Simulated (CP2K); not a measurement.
**AM1 run of CH5BFNO (SMILES COB(N)F)**

Aim: the vertical singlet–triplet gap of CH5BFNO at AM1, from 2 runs. 

Program for the calculation: CP2K 2026.2.

5 further runs of the same task are left out: 1 that didn't finish, 4 set aside as unsound or not needed.

### Step 1. The molecule

CH5BFNO has 10 atoms, charge 0, and is taken as a singlet. SMILES: `COB(N)F`. The shape is that of a PBE0-D4/def2-TZVP optimisation. This is one conformer, not always the lowest.

Bond lengths: C1–O2 1.405 Å, O2–B3 1.359 Å, B3–N4 1.405 Å, B3–F5 1.338 Å, C1–H6 1.096 Å, C1–H7 1.096 Å, C1–H8 1.090 Å, N4–H9 1.003 Å, N4–H10 1.004 Å. Some angles: C1–O2–B3 120.8°, O2–B3–N4 125.0°, O2–B3–F5 116.2°, N4–B3–F5 118.8°, O2–C1–H6 111.5°, O2–C1–H7 111.5°, O2–C1–H8 108.0°, B3–N4–H9 124.2°, B3–N4–H10 121.4°, H6–C1–H7 109.0°.

### Step 2. A single-point energy at AM1

calc.inp

```
&FORCE_EVAL
   METHOD QUICKSTEP
   &DFT
      &QS
         METHOD AM1
         EPS_DEFAULT 1.0E-10
         &SE
            &COULOMB
               CUTOFF [angstrom] 50
               RC_RANGE [angstrom] 0
            &END COULOMB
            &EXCHANGE
               CUTOFF [angstrom] 50
               RC_RANGE [angstrom] 0
            &END EXCHANGE
         &END SE
      &END QS
      &POISSON
         PERIODIC NONE
         POISSON_SOLVER ANALYTIC
      &END POISSON
      &SCF
         SCF_GUESS ATOMIC
         EPS_SCF 1.0E-06
         MAX_SCF 100
         ADDED_MOS 8
         &DIAGONALIZATION
            ALGORITHM STANDARD
         &END DIAGONALIZATION
         &MIXING
            METHOD DIRECT_P_MIXING
            ALPHA 0.4
         &END MIXING
      &END SCF
      &PRINT
         &MOMENTS
            PERIODIC F
            REFERENCE COM
            MAX_MOMENT 1
         &END MOMENTS
         &MO ON
            ENERGIES T
            OCCUPATION_NUMBERS T
            NDIGITS 6
            &EACH
               QS_SCF 0
            &END EACH
            ADD_LAST NUMERIC
         &END MO
         &HIRSHFELD OFF
         &END HIRSHFELD
      &END PRINT
   &END DFT
   &SUBSYS
      &CELL
         ABC 20.3 17.8 18.8
         PERIODIC NONE
      &END CELL
      &COORD
         UNIT bohr
         C     -2.5199498     0.4969980    -0.9029111
         O     -0.1734769     0.2103265    -2.1136587
         B      1.9560555    -0.2679632    -0.7598589
         N      2.0581007    -0.5202416     1.8804665
         F      4.0939027    -0.5090922    -2.0885253
         H     -2.5035092     2.0926827     0.4172515
         H     -3.0600335    -1.2194403     0.1226432
         H     -3.9408349     0.8641718    -2.3481737
         H      0.5540677    -0.3683076     3.0224280
         H      3.6923359    -0.8753211     2.7756297
      &END COORD
      &TOPOLOGY
         &CENTER_COORDINATES
         &END CENTER_COORDINATES
      &END TOPOLOGY
   &END SUBSYS
&END FORCE_EVAL
&GLOBAL
   PROJECT_NAME calc
   RUN_TYPE ENERGY
   PRINT_LEVEL MEDIUM
&END GLOBAL
```

Launch:

```sh
$ OMP_NUM_THREADS=1 cp2k.psmp -i calc.inp > calc.out 2>&1
```

Standard output, shortened:

```text
CP2K| version string:                                       CP2K version 2026.2
[...]
 GLOBAL| Method name                                                        CP2K
[...]
 GLOBAL| Run type                                                         ENERGY
[...]
                             - Atoms:                                         10
[...]
                             - Spherical basis functions:                     25
[...]
 Number of electrons:                                                         30
[...]
     1 P_Mix/Diag. 0.40E+00    0.0     0.72583263       -39.4257493887 -3.94E+01
[...]
    16 DIIS/Diag.  0.20E-06    0.0     0.00000063       -47.1553539265 -1.75E-11
  *** SCF run converged in    16 steps ***
  Core-core repulsion energy [eV]:                           2299.76730764210697
  Core Hamiltonian energy [eV]:                             -2101.94806680024976
  Two-electron integral energy [eV]:                        -2961.96335485696181
  Electronic energy [eV]:                                   -3582.92974422873112
  Total energy [eV]:                                        -1283.16243658662415
  Atomic reference energy [eV]:                              1275.20683530051883
  Heat of formation [kcal/mol]:                              -183.46053852529164
[...]
 SE_DIPOLE| Moment [Debye]          1.68037027      -0.03623780      -2.76894368
 SE_DIPOLE| Derivative [a.u.]       0.00000000       0.00000000       0.00000000
 ENERGY| Total FORCE_EVAL ( QS ) energy [hartree]            -47.155353926531731
[...]
```

Run time: 0.45 s. Hardware: 1 thread of Arm Neoverse V1, shared host; peak memory 0.14 GiB.

### Step 3. The triplet, same level

gas.inp

```
&GLOBAL
    PROJECT gas
    RUN_TYPE ENERGY
    PRINT_LEVEL MEDIUM
&END

&FORCE_EVAL
    METHOD QUICKSTEP
    &DFT
        CHARGE 0
        MULTIPLICITY 3
        UKS T
        &QS
            METHOD AM1
            EPS_DEFAULT 1.0E-10
            &SE
                &COULOMB
                    CUTOFF [angstrom] 50
                    RC_RANGE [angstrom] 0
                &END
                &EXCHANGE
                    CUTOFF [angstrom] 50
                    RC_RANGE [angstrom] 0
                &END
            &END
        &END
        &POISSON
            PERIODIC NONE
            POISSON_SOLVER ANALYTIC
        &END
        &SCF
            SCF_GUESS ATOMIC
            EPS_SCF 1.0E-06
            MAX_SCF 100
            ADDED_MOS 8
            &DIAGONALIZATION
                ALGORITHM STANDARD
            &END
            &MIXING
                METHOD DIRECT_P_MIXING
                ALPHA 0.4
            &END
        &END
        &PRINT
            &MOMENTS
                PERIODIC F
                REFERENCE COM
                MAX_MOMENT 1
            &END
            &MO ON
                ENERGIES T
                OCCUPATION_NUMBERS T
                NDIGITS 6
                &EACH
                    QS_SCF 0
                &END
                ADD_LAST NUMERIC
            &END
            &HIRSHFELD OFF
            &END
        &END
    &END
    &SUBSYS
        &CELL
            ABC [angstrom] 20.3 17.8 18.8
            PERIODIC NONE
        &END
        &COORD
            UNIT bohr
            C     -2.5199498     0.4969980    -0.9029111
            O     -0.1734769     0.2103265    -2.1136587
            B      1.9560555    -0.2679632    -0.7598589
            N      2.0581007    -0.5202416     1.8804665
            F      4.0939027    -0.5090922    -2.0885253
            H     -2.5035092     2.0926827     0.4172515
            H     -3.0600335    -1.2194403     0.1226432
            H     -3.9408349     0.8641718    -2.3481737
            H      0.5540677    -0.3683076     3.0224280
            H      3.6923359    -0.8753211     2.7756297
        &END
        &TOPOLOGY
            &CENTER_COORDINATES
            &END
        &END
    &END
&END
```

Launch:

```sh
$ OMP_NUM_THREADS=1 cp2k.psmp -i gas.inp -o gas.out
```

Standard output, shortened:

```text
CP2K| version string:                                       CP2K version 2026.2
[...]
 GLOBAL| Method name                                                        CP2K
[...]
 GLOBAL| Run type                                                         ENERGY
[...]
                             - Atoms:                                         10
[...]
                             - Spherical basis functions:                     25
[...]
 Number of electrons:                                                         16
[...]
     1 P_Mix/Diag. 0.40E+00    0.0     0.48004273       -39.4257493887 -3.94E+01
[...]
    36 DIIS/Diag.  0.15E-06    0.0     0.00000041       -46.9806773726 -2.13E-12
  *** SCF run converged in    36 steps ***
  Core-core repulsion energy [eV]:                           2299.76730764210697
  Core Hamiltonian energy [eV]:                             -2082.55406982711520
  Two-electron integral energy [eV]:                        -2991.24496728196664
  Electronic energy [eV]:                                   -3578.17655346809852
  Total energy [eV]:                                        -1278.40924582599177
  Atomic reference energy [eV]:                              1275.20683530051883
  Heat of formation [kcal/mol]:                               -73.84934695111366
[...]
 SE_DIPOLE| Moment [Debye]          1.75802484       0.06624896      -4.06319294
 SE_DIPOLE| Derivative [a.u.]       0.00000000       0.00000000       0.00000000
 ENERGY| Total FORCE_EVAL ( QS ) energy [hartree]            -46.980677372568557
[...]
```

It took 0.38 s on 1 thread of Arm Neoverse V1, shared host; peak memory 0.14 GiB.

### Step 4. Results

At AM1:

```
                                        quantity            value
                           singlet: total energy     -47.15535 Eh
                          singlet: dipole moment           3.24 D
                            singlet: HOMO energy        -10.61 eV
                            singlet: LUMO energy          2.00 eV
                          singlet: HOMO–LUMO gap         12.61 eV
                      singlet: heat of formation  -183.5 kcal/mol
                           triplet: total energy     -46.98068 Eh
                          triplet: dipole moment           4.43 D
     triplet: HOMO energy (highest over α and β)         -6.13 eV
      triplet: LUMO energy (lowest over α and β)         -2.58 eV
                      triplet: heat of formation   -73.8 kcal/mol
vertical energy of the triplet above the singlet         4.753 eV
```

At this shape the triplet lies 4.75 eV (110 kcal/mol) above the singlet.
